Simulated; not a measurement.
# SrCo (Fm-3m): convergence with wavefunction cutoff

Aim: find how far wavefunction cutoff must go before the results for SrCo settle, at PBE. This setting moves, with any that are tied to it; all else stays.

Everything below comes from runs of the program. Logs are shortened: lines on timing, memory, paths and dates and some standing lists are left out, and cuts for length are marked.

### Step 1. Starting point

The structure is cubic, space group Fm-3m (No. 225). The conventional cell has a = 5.183 Å, b = 5.183 Å, c = 5.183 Å, α = 90.00°, β = 90.00°, γ = 90.00°. Around Sr (site symmetry m-3m) lie 6 Co at 2.59 Å. Around Co (site symmetry m-3m) lie 6 Sr at 2.59 Å.

The cell was built by a generator and needn't be a form met in nature.

### Step 2. With wavefunction cutoff 200 eV

input.yaml

```yaml
crystal:
  lattice:
    - [0.0, 2.59132079, 2.59132079]
    - [2.59132079, 0.0, 2.59132079]
    - [2.59132079, 2.59132079, 0.0]
  atoms:
    - { symbol: Sr, position: [0.0, 0.0, 0.0] }
    - { symbol: Co, position: [0.5, 0.5, 0.5], spin: 2.0, spin_axis: [0.0, 0.0, 2.0] }
hamiltonian:
  xc: pbe
  pseudopotentials: { kind: paw_fr }
magnetization:
  noncollinear: true
  spin_orbit: true
kpoints:
  mp_grid: { grid: [7, 7, 7] }
scf:
  occupations: { method: fermi_dirac, width: 0.1 }
output:
  forces: true
  stress: true
  eigenvalues: true
basis:
  ecutwfc: "200 eV"
```

Potentials or basis: built-in PAW.

The run is started by

```
$ dft run input.yaml --threads 2 --pin off --max-ram 5632MiB --backend cpu --events-out ev --progress --plain --runs-dir out
```

It took 5.8 s on 2 threads of Arm Neoverse V2, shared host; peak memory 0.37 GiB.

What came out:

```yaml
Free_energy: -8647.0060 eV
Pressure: 10.9 GPa
Band_gap_on_the_k_mesh: none (metal or under the smearing width)
Net_moment: 0.16 μB per cell
Absolute_moment: 0.20 μB per cell
```

### Step 3. With wavefunction cutoff 250 eV

Changes to input.yaml since step 2:

```diff
@@ -23,2 +23,2 @@
 basis:
-  ecutwfc: "200 eV"
+  ecutwfc: "250 eV"
```

Potentials or basis: built-in PAW.

The run is started by

```
$ dft run input.yaml --threads 2 --pin off --max-ram 5632MiB --backend cpu --events-out ev --progress --plain --runs-dir out
```

Run time: 7.3 s. Hardware: 2 threads of Arm Neoverse V2, shared host; peak memory 0.39 GiB.

Results:

* Free energy: -8664.2576 eV
* Pressure: 27.8 GPa
* Band gap on the k mesh: none (metal or under the smearing width)
* Net moment: 0.52 μB per cell
* Absolute moment: 0.66 μB per cell

### Step 4. With wavefunction cutoff 300 eV

Changes to input.yaml since step 3:

```diff
@@ -23,2 +23,2 @@
 basis:
-  ecutwfc: "250 eV"
+  ecutwfc: "300 eV"
```

The run is started by

```
$ dft run input.yaml --threads 2 --pin off --max-ram 5632MiB --backend cpu --events-out ev --progress --plain --runs-dir out
```

It took 10 s on 2 threads of Arm Neoverse V2, shared host; peak memory 0.42 GiB.

What came out:

| Quantity | Value |
| --- | --- |
| Free energy | -8667.4324 eV |
| Pressure | 27.7 GPa |
| Band gap on the k mesh | none (metal or under the smearing width) |
| Net moment | 0.69 μB per cell |
| Absolute moment | 0.83 μB per cell |

### Step 5. With wavefunction cutoff 350 eV

Changes to input.yaml since step 4:

```diff
@@ -23,2 +23,2 @@
 basis:
-  ecutwfc: "300 eV"
+  ecutwfc: "350 eV"
```

The run is started by

```
$ dft run input.yaml --threads 2 --pin off --max-ram 5632MiB --backend cpu --events-out ev --progress --plain --runs-dir out
```

Run time: 13 s. Hardware: 2 threads of Arm Neoverse V2, shared host; peak memory 0.44 GiB.

What came out:

```
Free energy            : -8667.8938 eV
Pressure               : 28.0 GPa
Band gap on the k mesh : none (metal or under the smearing width)
Net moment             : 0.73 μB per cell
Absolute moment        : 0.88 μB per cell
```

### Step 6. With wavefunction cutoff 400 eV

Changes to input.yaml since step 5:

```diff
@@ -23,2 +23,2 @@
 basis:
-  ecutwfc: "350 eV"
+  ecutwfc: "400 eV"
```

Potentials or basis: built-in PAW.

The run is started by

```
$ dft run input.yaml --threads 2 --pin off --max-ram 5632MiB --backend cpu --events-out ev --progress --plain --runs-dir out
```

It took 10 s on 2 threads of Arm Neoverse V2, shared host; peak memory 0.45 GiB.

The run converged. Its results:

```yaml
Free_energy: -8667.9292 eV
Pressure: 28.0 GPa
Band_gap_on_the_k_mesh: none (metal or under the smearing width)
Net_moment: 0.74 μB per cell
Absolute_moment: 0.89 μB per cell
```

### Step 7. With wavefunction cutoff 450 eV

Changes to input.yaml since step 6:

```diff
@@ -23,2 +23,2 @@
 basis:
-  ecutwfc: "400 eV"
+  ecutwfc: "450 eV"
```

The run is started by

```
$ dft run input.yaml --threads 2 --pin off --max-ram 5632MiB --backend cpu --events-out ev --progress --plain --runs-dir out
```

It took 15 s on 2 threads of Arm Neoverse V2, shared host; peak memory 0.48 GiB.

Results (log left out):

| Property | Result |
| --- | --- |
| Free energy | -8667.9313 eV |
| Pressure | 28.0 GPa |
| Band gap on the k mesh | none (metal or under the smearing width) |
| Net moment | 0.74 μB per cell |
| Absolute moment | 0.89 μB per cell |

### Step 8. With wavefunction cutoff 500 eV

Changes to input.yaml since step 7:

```diff
@@ -23,2 +23,2 @@
 basis:
-  ecutwfc: "450 eV"
+  ecutwfc: "500 eV"
```

The run is started by

```
$ dft run input.yaml --threads 2 --pin off --max-ram 5632MiB --backend cpu --events-out ev --progress --plain --runs-dir out
```

It took 17 s on 2 threads of Arm Neoverse V2, shared host; peak memory 0.5 GiB.

The run converged. Its results:

- Free energy: -8667.9327 eV
- Pressure: 28.0 GPa
- Band gap on the k mesh: none (metal or under the smearing width)
- Net moment: 0.74 μB per cell
- Absolute moment: 0.89 μB per cell

### Step 9. With wavefunction cutoff 600 eV

Changes to input.yaml since step 8:

```diff
@@ -23,2 +23,2 @@
 basis:
-  ecutwfc: "500 eV"
+  ecutwfc: "600 eV"
```

Potentials or basis: built-in PAW.

The run is started by

```
$ dft run input.yaml --threads 2 --pin off --max-ram 5632MiB --backend cpu --events-out ev --progress --plain --runs-dir out
```

It took 19 s on 2 threads of Arm Neoverse V2, shared host; peak memory 0.54 GiB.

Results (log left out):

```
Free energy            : -8667.9336 eV
Pressure               : 28.0 GPa
Band gap on the k mesh : none (metal or under the smearing width)
Net moment             : 0.74 μB per cell
Absolute moment        : 0.89 μB per cell
```

### Step 10. With wavefunction cutoff 800 eV

Changes to input.yaml since step 9:

```diff
@@ -23,2 +23,2 @@
 basis:
-  ecutwfc: "600 eV"
+  ecutwfc: "800 eV"
```

Potentials or basis: built-in PAW.

The run is started by

```
$ dft run input.yaml --threads 2 --pin off --max-ram 5632MiB --backend cpu --events-out ev --progress --plain --runs-dir out
```

The log of the run:

```text
Warning: output.stress: scf.convergence.dr2_threshold = 1e-7 eV (the SCF's general default) is looser than the 2e-10 eV advised for a printed stress (1e-10 eV for each atom of the cell: 2). What an SCF threshold leaves in a stress goes as its square root, and in the free energy as the threshold itself, and one threshold admits the most on a small cell: of the crystals measured, under no hybrid functional and no lock of the moments, on runs that ended without the residual-converged pass, on stresses that held no estimate of that error, the worst erred by over 100 MPa in a component at 1e-7 eV an atom and by under 5 at 1e-10. Set scf.convergence.dr2_threshold to 2e-10 eV or tighter. The threshold is an SCF's pass mark: one that does not reach it within its budget of iterations ends unconverged, or closes short of it on a stop that the run arms, and scf.convergence.dr2_threshold's page says what that costs each kind of run
Warning: RAYON_NUM_THREADS=2 ignored (pool sized by the plan → 2); use --threads N
Engine: dft, aarch64-unknown-linux-gnu
Pseudopotentials: kind: paw_fr
Pseudopotential: Sr, paw_fr, valence charge 10, recommended cutoff 420 eV (normal), Sr.paw#standard-fr
Pseudopotential: Co, paw_fr, valence charge 17, recommended cutoff 420 eV (normal), Co.paw#standard-fr
Functional definition: PBE
  parameter kappa = 0.804
  parameter beta = 0.06672455060314922
  exchange = pbe_x(kappa = kappa, mu = beta*pi^2/3)
  correlation = pbe_c(beta = beta)
Crystal: 2 atoms, lattice volume = 34.801 Å³
Basis set: ecut = 800 eV, 1807 PW (Γ), exchange–correlation on 72×72×72 points (8 copies of the dense FFT grid, shifted against one another)
Bands: 36, of which v1, the nominal top of the filled ones, is band 27 counted from 1 (26 counted from 0)
Symmetry: 8 space group operations + 8 with time reversal
Magnetic group: BNS 139.537 (UNI 1197), of the structure as read, at distance tolerance 3.3e-5 Å
k-points: 40 of 343 (time reversal used)
Projection manifold: j_resolved (fully-relativistic pseudo-atomic orbitals)
Non-local potential: Sr, projectors of the file, l = 0: 3, l = 1: 4, l = 2: 4
Non-local potential: Co, projectors of the file, l = 0: 3, l = 1: 4, l = 2: 6, l = 3: 2
PAW form: soft (Blöchl's): semilocal exchange-correlation on the pseudo side does not see the compensation charge
PAW one-centre angular grid: Sr, 110 points (default); XC on 64 Gauss nodes
PAW one-centre angular grid: Co, 590 points (default); XC on 64 Gauss nodes
Initial density: superposition of atomic densities (chi_scale 0.1, normalization cell, long waves kept (reshape's long-wave potential 0.00 eV rms))
Starting moments: Σ|m| = 2 μB on 1 of 2 sites
Initial wavefunctions: pseudopotential atomic-orbital guess
Functional: x = pbe(κ = 0.804, μ = 0.2195149727645171), c = pbe(β = 0.06672455060314922)
iter 1 solved again at ethr=6.24e-4 eV; its pass at ethr=3.10e-3 eV (dr2=1.68e-1 eV) is discarded
SCF iter   1: F=—  HF=-8667.695685 eV  |F-HF|=—  |Δ(HF+E_count)|=         —  Δρ=9.76e-2  dr2=2.09e-1  dr2_m=7.59e-1  ethr=6.24e-4  |M|=1.03e0 ∫|m|=1.38e0 μB  |m|>n=0.0e0 m-floor=0.0e0 τ_xc=0.0e0 mc-row=0.0e0  β_m=0.30  ⟨swp⟩=1.8  Hψ=10472  notcnv=0
eigensolver tolerance schedule calibrated: the retry pair's looser diagonalisation under-reported the residual by θ = 0.19 (0.28/decade); ethr = c·dr2/N_el runs at the constant in force after the calibration composes with the one it found (an armed cap, an earlier calibration), c = 1.3e-2
[... 17 lines left out ...]
SCF iter  15: F=—  HF=-8667.934394 eV  |F-HF|=—  |Δ(HF+E_count)|=   1.02e-6  Δρ=1.71e-5  dr2=2.59e-8  dr2_m=2.67e-8  ethr=4.74e-11  |M|=7.40e-1 ∫|m|=8.92e-1 μB  |m|>n=0.0e0 m-floor=0.0e0 τ_xc=1.2e-3 mc-row=0.0e0  β_m=0.99  ⟨swp⟩=9.5  Hψ=8076  notcnv=0
SCF iter  16: F=-8667.934394 eV  HF=-8667.934394 eV  |F-HF|=2.44e-8  |Δ(HF+E_count)|=   3.33e-8  Δρ=1.25e-5  dr2=3.30e-8  dr2_m=2.50e-9  ethr=1.23e-11  |M|=7.40e-1 ∫|m|=8.91e-1 μB  |m|>n=0.0e0 m-floor=0.0e0 τ_xc=1.2e-3 mc-row=0.0e0  ⟨swp⟩=5.2  Hψ=4881  notcnv=0
SCF 1 converged in 16 iterations: F = -8667.934394 eV  dr2 = 3.30e-8
SCF converged after 16 iterations
Magnetization: |M| = 0.7403 μB,  M = (-0.0000, -0.0000, +0.7403) μB
Absolute magnetization: 0.8887 μB (∫|m|, with the PAW one-centre terms)
  site 0: m = (+0.0000, +0.0000, -0.0119) μB, |m| = 0.0119 μB  (R = 1.07 Å)
  site 1: m = (+0.0000, +0.0000, +0.7951) μB, |m| = 0.7951 μB  (R = 1.07 Å)
Free energy (F): -8667.934394 eV
Harris-Foulkes:  -8667.934394 eV  (|F-HF|=2.44e-8)
Internal energy: -8667.842072 eV  (E = F + TS)
E sigma→0 (E₀):  -8667.888233 eV
Entropy (-TS):   -0.092322 eV (-46.161 meV/atom)
Fermi energy:    14.026209 eV
--- Per-component energies (eV) ---
  E_band       = -329.542881
  E_kinetic    = 716.344354
  E_local      = -4216.006659  (includes V_loc(G=0)·N_el)
  E_nonlocal   = 671.031293
  E_hartree    = 1711.433799
  E_xc         = -334.544298
  E_vxc        = -370.445564  (∫ρ·V_xc dr)
  E_paw        = -4223.694903  (= ΣΔE_a)
  E_vpaw       = -553.348097  (= ΣTr[D̂ρ^β])
  E_aug_tail   = -0.000002  (compensation charges beyond the density's cutoff)
  E_ewald      = -2992.405656
  E_smearing   = -0.092322  (= −TS)
  E_closure    = 0.000000  (closes the sum)
  Σ components = -8667.934394   (vs F -8667.934394, Δ=0.00e0)
--- Forces (eV/Å), atoms counted from 1 ---
  atom   1  Sr    -0.00000000     0.00000000     0.00000000
  atom   2  Co     0.00000000     0.00000000    -0.00000000
  max |Σ_I F_I| component: 3.90e-18 eV/Å
--- Stress (GPa, compression-positive) ---
       28.039094       0.000000       0.000000
        0.000000      28.039094       0.000000
       -0.000000       0.000000      28.035373
  P = ⅓ Tr σ = 28.0379 GPa (280.379 kbar)
--- Band table (eV; the first three rows and the last of 40) ---
  k-point 0: bands = ["-80.1554", "-79.2877", "-44.5662", "-44.3023", "-42.9448", "-42.5621", "-42.3030", "-42.0938", "-19.9071", "-19.8987", "-2.4846", "-2.4794", "-1.3351", "-1.3294", "-1.3239", "-1.3184", "9.3758", "9.4006", "11.9830", "11.9949", "12.1431", "12.1875", "12.1991", "12.5647", "12.5826", "12.6166", "12.7899", "12.7931", "19.5988", "19.6142", "19.6378", "19.7281", "19.7662", "19.7885", "22.1082", "22.1083"]
  k-point 1: bands = ["-80.1554", "-79.2876", "-44.5665", "-44.3026", "-42.9452", "-42.5625", "-42.3034", "-42.0941", "-19.8809", "-19.8727", "-2.5894", "-2.5839", "-1.5117", "-1.5033", "-1.3764", "-1.3674", "9.9581", "9.9829", "12.1481", "12.1781", "12.2101", "12.3205", "12.3581", "12.5935", "12.7528", "12.7773", "12.9884", "12.9926", "18.4816", "18.6121", "19.3444", "19.3538", "19.4782", "19.4880", "20.8927", "20.9078"]
  k-point 2: bands = ["-80.1553", "-79.2875", "-44.5671", "-44.3033", "-42.9460", "-42.5633", "-42.3042", "-42.0950", "-19.8213", "-19.8135", "-2.8677", "-2.8588", "-1.8243", "-1.8186", "-1.4751", "-1.4673", "11.3154", "11.3319", "12.3515", "12.6201", "12.6622", "12.6985", "12.7253", "12.7795", "13.1816", "13.2054", "13.5148", "13.5187", "16.7990", "16.9589", "17.8905", "17.9088", "18.0445", "18.0641", "21.0111", "21.0138"]
  k-point 39: bands = ["-80.1552", "-79.2874", "-44.5679", "-44.3046", "-42.9465", "-42.5647", "-42.3064", "-42.0956", "-19.7385", "-19.7313", "-3.0715", "-3.0663", "-2.0827", "-2.0826", "-1.7686", "-1.7515", "11.2904", "11.5506", "12.3928", "12.5419", "12.5536", "12.7772", "13.2441", "13.3382", "13.4549", "13.6852", "13.8133", "13.9414", "16.5926", "16.6069", "17.3685", "17.6115", "19.9589", "20.0643", "20.8944", "20.9804"]
```

It took 26 s on 2 threads of Arm Neoverse V2, shared host; peak memory 0.65 GiB.

What came out:

| Quantity | Value |
| --- | --- |
| Free energy | -8667.9344 eV |
| Pressure | 28.0 GPa |
| Band gap on the k mesh | none (metal or under the smearing width) |
| Net moment | 0.74 μB per cell |
| Absolute moment | 0.89 μB per cell |

### Step 11. Summary

```
wavefunction cutoff  energy less the tightest run, at zero smearing (meV/atom)  pressure (GPa)  absolute moment (μB)  SCF cycles  CPU time (s)  peak memory (GiB)
             200 eV                                                   10466.63           10.88                  0.20          21            11               0.37
             250 eV                                                    1837.42           27.77                  0.66          24            14               0.39
             300 eV                                                     251.15           27.73                  0.83          21            21               0.42
             350 eV                                                      20.40           27.97                  0.88          21            25               0.44
             400 eV                                                       2.61           28.04                  0.89          17            20               0.45
             450 eV                                                       1.57           28.04                  0.89          17            29               0.48
             500 eV                                                       0.85           28.04                  0.89          18            34                0.5
             600 eV                                                       0.40           28.04                  0.89          16            37               0.54
             800 eV                                                       0.00           28.04                  0.89          16            51               0.65
```

Against the tightest run, the energy stays within 1 meV/atom from 500 eV on; the pressure stays within 0.1 GPa from 350 eV on; the absolute moment stays within 0.02 μB from 350 eV on. The tightest run that finished is the yardstick and may itself not be fully converged.

Caveats: the pressure on the cell as given is tens of GPa; the thresholds are loose for stress.
